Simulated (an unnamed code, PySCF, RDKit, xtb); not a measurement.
# Which structure has the formula CH4AlLiSe?, part 2 of 2

Only the formula CH4AlLiSe is given. Aim: find the structure of lowest free energy at 200 K, then its properties.

xtb, the unnamed code and PySCF; isolated molecules. The steps go on from the part before.

## 9. Zero-point energy and free-energy terms

At 200 K and 1 atm, ideal gas, rigid rotor and harmonic oscillator:

```csv
label,SMILES,spin,point group,lowest mode (cm⁻¹),zero-point (kcal/mol),G − E (kcal/mol)
c545a,[CH3][Al]1[H][Li][Se]1 ‡,singlet,Cs,51,28.7,16.6
c412a,[H]1[Li][Se]2[CH2][AlH]12 ‡,singlet,C1,139,27.0,15.3
c521ar,[CH2]1[Li]2[SeH][AlH]12 ‡,singlet,C1,158,25.5,13.6
```

Chiral structures get −RT ln 2 for their mirror image.

‡ marks the bonded skeleton alone, with all bonds drawn single: no Lewis structure was assigned that passes a check against the bond lengths.

## 10. The final energy

Each finalist gets a single point at CCSD(T)/def2-TZVP.

c545a, CCSD(T)/def2-TZVP:

The input, input.yaml:

```yaml
crystal:
  periodic: [false, false, false]
  atoms:
    - {symbol: C, position_ang: [-0.397385, 1.709251, 1.022556]}
    - {symbol: Al, position_ang: [0.731271, 3.015956, 0.119676]}
    - {symbol: Li, position_ang: [2.323795, 4.972616, -0.348224]}
    - {symbol: Se, position_ang: [1.370358, 3.537511, -1.965255]}
    - {symbol: H, position_ang: [1.495279, 4.123376, 1.112103]}
    - {symbol: H, position_ang: [-0.862345, 1.018334, 0.308416]}
    - {symbol: H, position_ang: [0.185015, 1.116254, 1.741614]}
    - {symbol: H, position_ang: [-1.198313, 2.205647, 1.588213]}
basis:
  gaussian: {orbitals: def2-TZVP}
correlation: {method: ccsd_t, frozen_orbitals: {Al: 5, Li: 0, H: 0, C: 1, Se: 9}}
```

On the command line:

```
$ dft run input.yaml --threads 2 --pin off --max-ram 4350MiB --events-out events.jsonl --progress --plain --runs-dir runs
```

Log, shortened:

```text
Warning: RAYON_NUM_THREADS=2 ignored (pool sized by the plan → 2); use --threads N
Functional definition: HF
  name "HF"
[...]
1099 factors; integrals over basis functions are off by at most 9.8e-4 eV
[...]
mean field -73186.09425830 eV, -2689.5393566762 hartree, gradient 4.1e-6 eV, S^2 0.000000; 0 other end points of the search recorded, 0 dependent functions left out
15 core orbitals not correlated: weight in the atoms' cores, before any rotation towards them, 1.000 or more for the frozen orbitals, at most 0.000 for the correlated occupied ones
reference -73186.09425830 eV, -2689.5393566762 hartree; 15, 15 occupied and 124, 124 virtual orbitals, 1099 factors
second order -15.18206412 eV of doubles, -0.00000000 eV of singles
cycle   1  -15.65480527 eV  change   -4.7e-1 eV  update   8.3e-2
[...]
cycle   9  -16.10542973 eV  change   -9.4e-7 eV  update   2.3e-5
perturbative correction -0.59395452 eV, -0.0218274261 hartree
Total energy: -73202.79364256 eV, -2690.1530477283 hartree
```

Run time: 34 s. Hardware: 2 threads of Arm Neoverse V1, shared host; peak memory 1.1 GiB.

## 11. c412a at CCSD(T)/def2-TZVP

The input, input.yaml:

```yaml
basis:
  gaussian:
    orbitals: def2-TZVP
crystal:
  periodic: [false, false, false]
  atoms:
    - symbol: C
      position_ang: [-1.255010, 0.179708, 0.422083]
    - symbol: Al
      position_ang: [-0.920148, 1.161593, -1.229860]
    - symbol: Li
      position_ang: [0.822582, 2.466313, 0.258069]
    - symbol: Se
      position_ang: [0.778336, 0.062019, 0.167265]
    - symbol: H
      position_ang: [-1.634908, -0.845549, 0.382379]
    - symbol: H
      position_ang: [-1.491069, 0.634905, 1.387388]
    - symbol: H
      position_ang: [-1.293334, 0.855876, -2.735444]
    - symbol: H
      position_ang: [-0.554706, 2.744180, -0.867448]
correlation:
  method: ccsd_t
  frozen_orbitals: {Al: 5, Li: 0, H: 0, C: 1, Se: 9}
```

On the command line:

```
$ dft run input.yaml --threads 2 --pin off --max-ram 4350MiB --events-out events.jsonl --progress --plain --runs-dir runs
```

Log, shortened:

```text
Warning: RAYON_NUM_THREADS=2 ignored (pool sized by the plan → 2); use --threads N
Functional definition: HF
  name "HF"
[...]
1102 factors; integrals over basis functions are off by at most 1.2e-3 eV
[...]
mean field -73184.49795102 eV, -2689.4806934656 hartree, gradient 2.6e-6 eV, S^2 0.000000; 0 other end points of the search recorded, 0 dependent functions left out
15 core orbitals not correlated: weight in the atoms' cores, before any rotation towards them, 1.000 or more for the frozen orbitals, at most 0.000 for the correlated occupied ones
reference -73184.49795102 eV, -2689.4806934656 hartree; 15, 15 occupied and 124, 124 virtual orbitals, 1102 factors
second order -15.38284911 eV of doubles, -0.00000000 eV of singles
cycle   1  -15.76738798 eV  change   -3.8e-1 eV  update   9.0e-2
[...]
cycle   9  -16.28780090 eV  change   -1.2e-5 eV  update   2.5e-5
perturbative correction -0.63292156 eV, -0.0232594382 hartree
Total energy: -73201.41867348 eV, -2690.1025185468 hartree
```

Run time: 35 s. Hardware: 2 threads of Arm Neoverse V1, shared host; peak memory 1.1 GiB.

## 12. Putting it together

Energies in kcal/mol from c545a; G adds the thermal terms to the CCSD(T)/def2-TZVP energy.

| label | SMILES | spin | PBE0-D3(BJ)/pcseg-1 | HF/def2-TZVP | MP2/def2-TZVP | CCSD(T)/def2-TZVP | G | share at equilibrium | T1 |
| --- | --- | --- | --- | --- | --- | --- | --- | --- | --- |
| c545a | [CH3][Al]1[H][Li][Se]1 ‡ | singlet | 0.0 | 0.0 | 0.0 | 0.0 | 0.0 | 100.0 % | 0.010 |
| c412a | [H]1[Li][Se]2[CH2][AlH]12 ‡ | singlet | 32.9 | 36.8 | 32.2 | 31.7 | 30.4 | < 0.1 % | 0.010 |
| c521ar | [CH2]1[Li]2[SeH][AlH]12 ‡ | singlet | 44.1 | 49.7 | 44.6 | 43.6 | 40.6 | < 0.1 % | 0.011 |

‡ marks the bonded skeleton alone, with all bonds drawn single: no Lewis structure was assigned that passes a check against the bond lengths.

Lowest found: c545a, `[CH3][Al]1[H][Li][Se]1` ‡, a singlet of point group Cs. Bond lengths: C1–Al2 1.948 Å, Al2–Se4 2.242 Å, Li3–Se4 2.363 Å, Al2–H5 1.672 Å, C1–H6 1.097 Å, C1–H7 1.099 Å, C1–H8 1.099 Å. Some angles: C1–Al2–Se4 138.8°, Al2–Se4–Li3 67.7°, C1–Al2–H5 115.7°, Se4–Al2–H5 105.5°, Al2–C1–H6 111.5°, Al2–C1–H7 111.0°.

```xyz
8

C    -0.3974    1.7093    1.0226
Al    0.7313    3.0160    0.1197
Li    2.3238    4.9726   -0.3482
Se    1.3704    3.5375   -1.9653
H     1.4953    4.1234    1.1121
H    -0.8623    1.0183    0.3084
H     0.1850    1.1163    1.7416
H    -1.1983    2.2056    1.5882
```

‡ marks the bonded skeleton alone, with all bonds drawn single: no Lewis structure was assigned that passes a check against the bond lengths.

## 13. Density, orbitals and dipole (PBE0/def2-TZVPD)

The input, input.yaml:

```yaml
crystal:
  periodic: [false, false, false]
  atoms:
    - {symbol: C, position_ang: [-0.397385, 1.709251, 1.022556]}
    - {symbol: Al, position_ang: [0.731271, 3.015956, 0.119676]}
    - {symbol: Li, position_ang: [2.323795, 4.972616, -0.348224]}
    - {symbol: Se, position_ang: [1.370358, 3.537511, -1.965255]}
    - {symbol: H, position_ang: [1.495279, 4.123376, 1.112103]}
    - {symbol: H, position_ang: [-0.862345, 1.018334, 0.308416]}
    - {symbol: H, position_ang: [0.185015, 1.116254, 1.741614]}
    - {symbol: H, position_ang: [-1.198313, 2.205647, 1.588213]}
basis:
  gaussian:
    orbitals: def2-TZVPD
hamiltonian:
  xc: pbe0
output: {forces: true, orbitals: {seedname: orbitals}}
```

On the command line:

```
$ dft run input.yaml --threads 2 --pin off --max-ram 4350MiB --events-out events.jsonl --progress --plain --runs-dir runs
```

Log, shortened:

```text
Warning: RAYON_NUM_THREADS=2 ignored (pool sized by the plan → 2); use --threads N
Functional definition: PBE0
  name "PBE0"
[...]
1290 factors; their error is unknown
[...]
mean field -73244.27372441 eV, -2691.6774126201 hartree, gradient 2.7e-5 eV, S^2 0.000000; 0 other end points of the search recorded, 0 dependent functions left out
[...]
reference -73244.27377827 eV, -2691.6774145995 hartree; 30, 30 occupied and 160, 160 virtual orbitals, 1290 factors
Total energy: -73244.27377827 eV, -2691.6774145995 hartree
Atom 0 at    -0.397385     1.709251     1.022556 Å, force    -0.071084    -0.085005     0.040441 eV/Å
Atom 1 at     0.731271     3.015956     0.119676 Å, force     0.027395     0.029788    -0.032434 eV/Å
Atom 2 at     2.323795     4.972616    -0.348224 Å, force    -0.056986    -0.075669    -0.022392 eV/Å
Atom 3 at     1.370358     3.537511    -1.965255 Å, force     0.003926     0.014947     0.070620 eV/Å
Atom 4 at     1.495279     4.123376     1.112103 Å, force    -0.004001    -0.003411     0.009940 eV/Å
Atom 5 at    -0.862345     1.018334     0.308416 Å, force     0.067337     0.100752     0.107720 eV/Å
Atom 6 at     0.185015     1.116254     1.741614 Å, force    -0.079803     0.085603    -0.097909 eV/Å
Atom 7 at    -1.198313     2.205647     1.588213 Å, force     0.113217    -0.067004    -0.075985 eV/Å
Dipole moment:     0.389691     0.597513     0.739346 e Å
```

Run time: 7.2 s. Hardware: 2 threads of Arm Neoverse V1, shared host.

## 14. Frequencies after a tight-binding relaxation (GFN2-xTB)

The input, start.xyz:

```xyz
8
c545a
C     -0.397385     1.709251     1.022556
Al     0.731271     3.015956     0.119676
Li     2.323795     4.972616    -0.348224
Se     1.370358     3.537511    -1.965255
H      1.495279     4.123376     1.112103
H     -0.862345     1.018334     0.308416
H      0.185015     1.116254     1.741614
H     -1.198313     2.205647     1.588213
```

On the command line:

```
$ xtb start.xyz --gfn 2 --ohess tight
```

Log, shortened:

```text
* xtb version 6.7.1
[...]
          :  # basis functions                  32          :
[...]
          :  # electrons                        18          :
[...]
          :  Hamiltonian                  GFN2-xTB          :
[...]
          :  net charge                          0          :
          :  unpaired electrons                  0          :
[...]
   *** convergence criteria satisfied after 14 iterations ***
[...]
   *** GEOMETRY OPTIMIZATION CONVERGED AFTER 13 ITERATIONS ***
[...]
   *** convergence criteria satisfied after 3 iterations ***
[...]
         ::                     SUMMARY                     ::
         :::::::::::::::::::::::::::::::::::::::::::::::::::::
         :: total energy              -8.758386392648 Eh    ::
         :: gradient norm              0.000034715691 Eh/a0 ::
         :: HOMO-LUMO gap              3.124697576869 eV    ::
         ::.................................................::
         :: SCC energy                -8.840419660511 Eh    ::
         :: -> isotropic ES            0.067859316880 Eh    ::
         :: -> anisotropic ES          0.003996746491 Eh    ::
         :: -> anisotropic XC         -0.005452743919 Eh    ::
         :: -> dispersion             -0.004162409047 Eh    ::
         :: repulsion energy           0.082033267863 Eh    ::
         :: add. restraining           0.000000000000 Eh    ::
         :: total charge               0.000000000000 e     ::
         :::::::::::::::::::::::::::::::::::::::::::::::::::::
[...]
         9        2.0000           -0.3598894              -9.7931 (HOMO)
        10                         -0.2450589              -6.6684 (LUMO)
[...]
     #   Z          covCN         q      C6AA      α(0)
     1   6          3.609    -0.212    25.331     7.270
     2  13          3.208     0.324    94.355    19.794
     3   3          1.439     0.587    32.535    17.253
     4  34          1.608    -0.683   259.267    28.069
     5   1          0.867    -0.213    11.934     5.410
     6   1          0.924     0.076     2.018     2.222
     7   1          0.924     0.061     2.192     2.315
     8   1          0.924     0.061     2.192     2.316
[...]
          | TOTAL ENERGY               -8.758386392648 Eh   |
          | TOTAL ENTHALPY             -8.709505322335 Eh   |
          | TOTAL FREE ENERGY          -8.748549145605 Eh   |
          | GRADIENT NORM               0.000034710179 Eh/α |
[...]
```

## 15. Electronic excitations (TD-B3LYP/def2-SVPD)

An in-house driver calls PySCF's response routines at TD-B3LYP/def2-SVPD; it has no typed input.

Log:

```text
coarse grid: 33840 points
cycle   1  E = -2691.7119970334  dE = -8.110e-01  |g| = 4.683e-01  |ddm| = 3.066e+00
cycle   2  E = -2691.6396336585  dE =  7.236e-02  |g| = 6.513e-01  |ddm| = 1.756e+00
cycle   3  E = -2691.7859675166  dE = -1.463e-01  |g| = 1.245e-01  |ddm| = 1.071e+00
cycle   4  E = -2691.7890192687  dE = -3.052e-03  |g| = 3.426e-02  |ddm| = 1.816e-01
cycle   5  E = -2691.7893643533  dE = -3.451e-04  |g| = 9.092e-03  |ddm| = 6.152e-02
cycle   6  E = -2691.7893960260  dE = -3.167e-05  |g| = 1.360e-03  |ddm| = 1.715e-02
cycle   7  E = -2691.7893966765  dE = -6.505e-07  |g| = 3.016e-04  |ddm| = 2.277e-03
final grid: 68512 points
cycle   8  E = -2691.7893850996  dE =  8.901e-09  |g| = 4.142e-04  |ddm| = 2.129e-03
cycle   9  E = -2691.7893849870  dE =  1.126e-07  |g| = 6.919e-04  |ddm| = 1.891e-03
cycle  10  E = -2691.7893851749  dE = -1.880e-07  |g| = 7.054e-05  |ddm| = 1.134e-03
cycle  11  E = -2691.7893851758  dE = -8.931e-10  |g| = 5.977e-06  |ddm| = 7.873e-05
converged SCF energy = -2691.7893851758

Static polarisability (au): isotropic 88.876, principal 72.817 85.751 108.060

Singlet excitations
state   eV       nm        f      main configurations
  1   3.9583    313.2   0.02473   H->L 0.99
  2   4.0576    305.6   0.02276   H-1->L 0.99
  3   4.0811    303.8   0.00049   H-1->L+1 0.99
  4   4.5245    274.0   0.07559   H->L+1 0.92
  5   4.8713    254.5   0.07417   H->L+2 0.98
  6   5.0038    247.8   0.06123   H-1->L+2 0.95
  7   5.0901    243.6   0.00003   H-2->L+1 0.98
  8   5.1452    241.0   0.01437   H-2->L 0.93

Triplet excitations (Tamm-Dancoff, eV): 3.5246 3.8899 3.9279
```

The roots found:

```csv
excited state,energy (eV),strength
1,3.958,0.0247
2,4.058,0.0228
3,4.081,0.0005
4,4.524,0.0756
5,4.871,0.0742
6,5.004,0.0612
7,5.090,0.0000
8,5.145,0.0144
```

## 16. NMR shieldings (GIAO PBE0/pcSseg-1)

An in-house driver calls PySCF's response routines at GIAO PBE0/pcSseg-1; it has no typed input.

Log:

```text
coarse grid: 33840 points
cycle   1  E = -2691.3179900508  dE = -9.352e-01  |g| = 7.194e-01  |ddm| = 2.570e+00
cycle   2  E = -2691.3062250845  dE =  1.176e-02  |g| = 4.900e-01  |ddm| = 1.264e+00
cycle   3  E = -2691.3691417767  dE = -6.292e-02  |g| = 2.307e-01  |ddm| = 9.590e-01
cycle   4  E = -2691.3823975992  dE = -1.326e-02  |g| = 3.616e-02  |ddm| = 2.860e-01
cycle   5  E = -2691.3825067328  dE = -1.091e-04  |g| = 1.024e-02  |ddm| = 3.531e-02
cycle   6  E = -2691.3825391884  dE = -3.246e-05  |g| = 1.625e-03  |ddm| = 1.620e-02
cycle   7  E = -2691.3825401425  dE = -9.541e-07  |g| = 2.415e-04  |ddm| = 2.705e-03
final grid: 68512 points
cycle   8  E = -2691.3825381892  dE = -2.837e-08  |g| = 2.071e-04  |ddm| = 7.274e-04
cycle   9  E = -2691.3825381809  dE =  8.280e-09  |g| = 2.513e-04  |ddm| = 6.761e-04
cycle  10  E = -2691.3825382056  dE = -2.466e-08  |g| = 5.553e-05  |ddm| = 4.178e-04
cycle  11  E = -2691.3825382061  dE = -5.275e-10  |g| = 4.648e-06  |ddm| = 5.856e-05
converged SCF energy = -2691.3825382061

GIAO shielding tensors (ppm)
atom      isotropic    diamagn.    paramagn.     s11        s22        s33       span
  0 C      191.386     252.248     -60.862    182.806    194.659    196.693     13.887
  1 Al     308.426     795.582    -487.156     92.998    338.285    493.994    400.996
  2 Li      87.136     100.700     -13.564     78.753     79.804    102.851     24.098
  3 Se    1821.282    3000.850   -1179.568    896.629   2115.363   2451.853   1555.224
  4 H       25.640      27.582      -1.942     22.448     22.549     31.922      9.474
  5 H       31.100      32.253      -1.153     26.566     29.229     37.505     10.939
  6 H       31.375      30.798       0.577     27.082     28.185     38.856     11.774
  7 H       31.376      28.342       3.034     27.083     28.189     38.856     11.773
```

Isotropic shieldings (absolute, not shifts; non-relativistic, which misses 10 ppm and more beside bromine and heavier atoms):

| atoms | shielding (ppm) |
| --- | --- |
| C1 | 191.4 |
| Al2 | 308.4 |
| Li3 | 87.1 |
| Se4 | 1821.3 |
| H5 | 25.64 |
| H6 | 31.10 |
| H7 | 31.37 |
| H8 | 31.38 |

## 17. The cation at the same geometry (PBE0/def2-TZVPD)

input.yaml: that of step 13 with these lines changed.

```diff
@@ -12,6 +12,5 @@
 basis:
-  gaussian:
-    orbitals: def2-TZVPD
-hamiltonian:
-  xc: pbe0
-output: {forces: true, orbitals: {seedname: orbitals}}
+  gaussian: {orbitals: def2-TZVPD}
+total_charge: 1
+magnetization: {spin_polarized: true, initial_magnetization: 1}
+hamiltonian: {xc: pbe0}
```

On the command line:

```
$ dft run input.yaml --threads 2 --pin off --max-ram 4350MiB --events-out events.jsonl --progress --plain --runs-dir runs
```

Log:

```text
Warning: RAYON_NUM_THREADS=2 ignored (pool sized by the plan → 2); use --threads N
Functional definition: PBE0
  name "PBE0"
  parameter a = 0.25
  parameter kappa = 0.804
  parameter beta = 0.06672455060314922
  exchange = (1 - a)*pbe_x(kappa = kappa, mu = beta*pi^2/3) + a*exact_x
  correlation = pbe_c(beta = beta)
1290 factors; their error is unknown
mean field evaluation 1: about -73224.8696 eV, gradient 4.8e1 eV
mean field evaluation 2: about -73208.2339 eV, gradient 5.9e1 eV
mean field evaluation 4: about -73235.5935 eV, gradient 6.8e0 eV
mean field evaluation 8: about -73235.7905 eV, gradient 3.2e-1 eV
mean field evaluation 16: about -73236.0809 eV, gradient 9.2e-4 eV
mean field evaluation 32: about -73236.0809 eV, gradient 1.5e-5 eV
mean field -73236.08092273 eV, -2691.3763327118 hartree, gradient 9.8e-6 eV, S^2 0.753500; 4 other end points of the search recorded, 0 dependent functions left out
reference -73236.08096663 eV, -2691.3763343252 hartree; 30, 29 occupied and 160, 161 virtual orbitals, 1290 factors
Total energy: -73236.08096663 eV, -2691.3763343252 hartree
```

It took 29 s on 2 threads of Arm Neoverse V1, shared host; peak memory 0.95 GiB.

Difference from the parent: 8.19 eV.

## 18. The anion at the same geometry (PBE0/def2-TZVPD)

input.yaml: that of step 17 with these lines changed.

```diff
@@ -12,5 +12,11 @@
 basis:
-  gaussian: {orbitals: def2-TZVPD}
-total_charge: 1
-magnetization: {spin_polarized: true, initial_magnetization: 1}
-hamiltonian: {xc: pbe0}
+  gaussian:
+    orbitals: def2-TZVPD
+total_charge: -1
+hamiltonian:
+  xc: pbe0
+magnetization:
+  spin_polarized: true
+  initial_magnetization: 1
+scf:
+  lower_state_search: "off"
```

On the command line:

```
$ dft run input.yaml --threads 2 --pin off --max-ram 4350MiB --events-out events.jsonl --progress --plain --runs-dir runs
```

Log, shortened:

```text
Warning: RAYON_NUM_THREADS=2 ignored (pool sized by the plan → 2); use --threads N
Functional definition: PBE0
  name "PBE0"
[...]
1290 factors; their error is unknown
[...]
mean field -73244.53230120 eV, -2691.6869151420 hartree, gradient 5.3e-6 eV, S^2 0.750179; 0 other end points of the search recorded, 0 dependent functions left out
reference -73244.53234867 eV, -2691.6869168863 hartree; 31, 30 occupied and 159, 160 virtual orbitals, 1290 factors
Total energy: -73244.53234867 eV, -2691.6869168863 hartree
Checks for a lower state left out: stability, starts, cluster_reference, orbital_swaps, neighbouring_geometries, increment
```

It took 6.3 s on 2 threads of Arm Neoverse V1, shared host.

Parent less the species with the added electron: 0.26 eV.

## 19. The triplet at the same geometry (PBE0/def2-TZVPD)

input.yaml: that of step 18 with these lines changed.

```diff
@@ -12,11 +12,4 @@
 basis:
-  gaussian:
-    orbitals: def2-TZVPD
-total_charge: -1
-hamiltonian:
-  xc: pbe0
-magnetization:
-  spin_polarized: true
-  initial_magnetization: 1
-scf:
-  lower_state_search: "off"
+  gaussian: {orbitals: def2-TZVPD}
+magnetization: {spin_polarized: true, initial_magnetization: 2}
+hamiltonian: {xc: {name: PBE0}}
```

On the command line:

```
$ dft run input.yaml --threads 2 --pin off --max-ram 4350MiB --events-out events.jsonl --progress --plain --runs-dir runs
```

Log:

```text
Warning: RAYON_NUM_THREADS=2 ignored (pool sized by the plan → 2); use --threads N
Functional definition: PBE0
  name "PBE0"
  parameter a = 0.25
  parameter kappa = 0.804
  parameter beta = 0.06672455060314922
  exchange = (1 - a)*pbe_x(kappa = kappa, mu = beta*pi^2/3) + a*exact_x
  correlation = pbe_c(beta = beta)
1290 factors; their error is unknown
mean field evaluation 1: about -73233.4779 eV, gradient 3.7e1 eV
mean field evaluation 2: about -73216.9913 eV, gradient 5.4e1 eV
mean field evaluation 4: about -73240.1627 eV, gradient 5.4e0 eV
mean field evaluation 8: about -73240.3333 eV, gradient 2.9e-1 eV
mean field evaluation 16: about -73240.6245 eV, gradient 2.2e-3 eV
mean field evaluation 32: about -73240.5381 eV, gradient 5.6e-1 eV
mean field -73240.62453980 eV, -2691.5433075594 hartree, gradient 1.3e-5 eV, S^2 2.009524; 7 other end points of the search recorded, 0 dependent functions left out
reference -73240.62460005 eV, -2691.5433097733 hartree; 31, 29 occupied and 159, 161 virtual orbitals, 1290 factors
Total energy: -73240.62460005 eV, -2691.5433097733 hartree
```

Wall time 33 s (2 threads of Arm Neoverse V1, shared host); peak memory 0.98 GiB.

It lies 3.65 eV above the singlet.

## 20. Summary of results

The summary covers parts 1 to 2.

| quantity | value |
| --- | --- |
| lowest structure found | [CH3][Al]1[H][Li][Se]1 ‡, singlet, Cs |
| next finalist | [H]1[Li][Se]2[CH2][AlH]12 ‡, singlet, 30.4 kcal/mol higher in G |
| share at equilibrium, among the finalists | 100.0 % |
| funnel | 61 starts, 35 minima at GFN2-xTB, 7 screening runs, 4 rescued, 3 relaxed, 3 ranked |
| harmonic wavenumbers, lowest and highest (PBE0-D3(BJ)/pcseg-1) | 51 and 3166 cm⁻¹ |
| rotational constants, same geometry | 0.3373, 0.06575, 0.0556 cm⁻¹ |
| dipole moment (PBE0/def2-TZVPD) | 4.93 D |
| HOMO energy (PBE0/def2-TZVPD) | -6.22 eV |
| LUMO energy (PBE0/def2-TZVPD) | -1.01 eV |
| HOMO–LUMO gap (PBE0/def2-TZVPD) | 5.22 eV |
| lowest excitation (TD-B3LYP/def2-SVPD) | 3.96 eV (f = 0.025) |
| strongest of the states computed, same level | 4.52 eV (f = 0.076) |
| lowest triplet excitation, same level, Tamm-Dancoff | 3.52 eV |
| vertical ionisation energy | 8.19 eV |
| vertical electron affinity | 0.26 eV |
| vertical triplet less singlet | +3.65 eV |

In words: The lowest structure found is `[CH3][Al]1[H][Li][Se]1` ‡. The margin of 30.4 kcal/mol over the next finalist is beyond the usual error of the last level; it says nothing of structures that weren't ranked. PBE0-D3(BJ)/pcseg-1, HF/def2-TZVP and MP2/def2-TZVP already put its bonding pattern lowest among the structures in one piece. The search is not exhaustive (a finite list of starts, one conformer a finalist), so a lower isomer can't be ruled out. Patterns outside the rules of the enumeration were met only by chance. Bonds to the alkali or alkaline-earth atom are largely ionic, and its place along soft bends is ill-defined.

‡ marks the bonded skeleton alone, with all bonds drawn single: no Lewis structure was assigned that passes a check against the bond lengths.
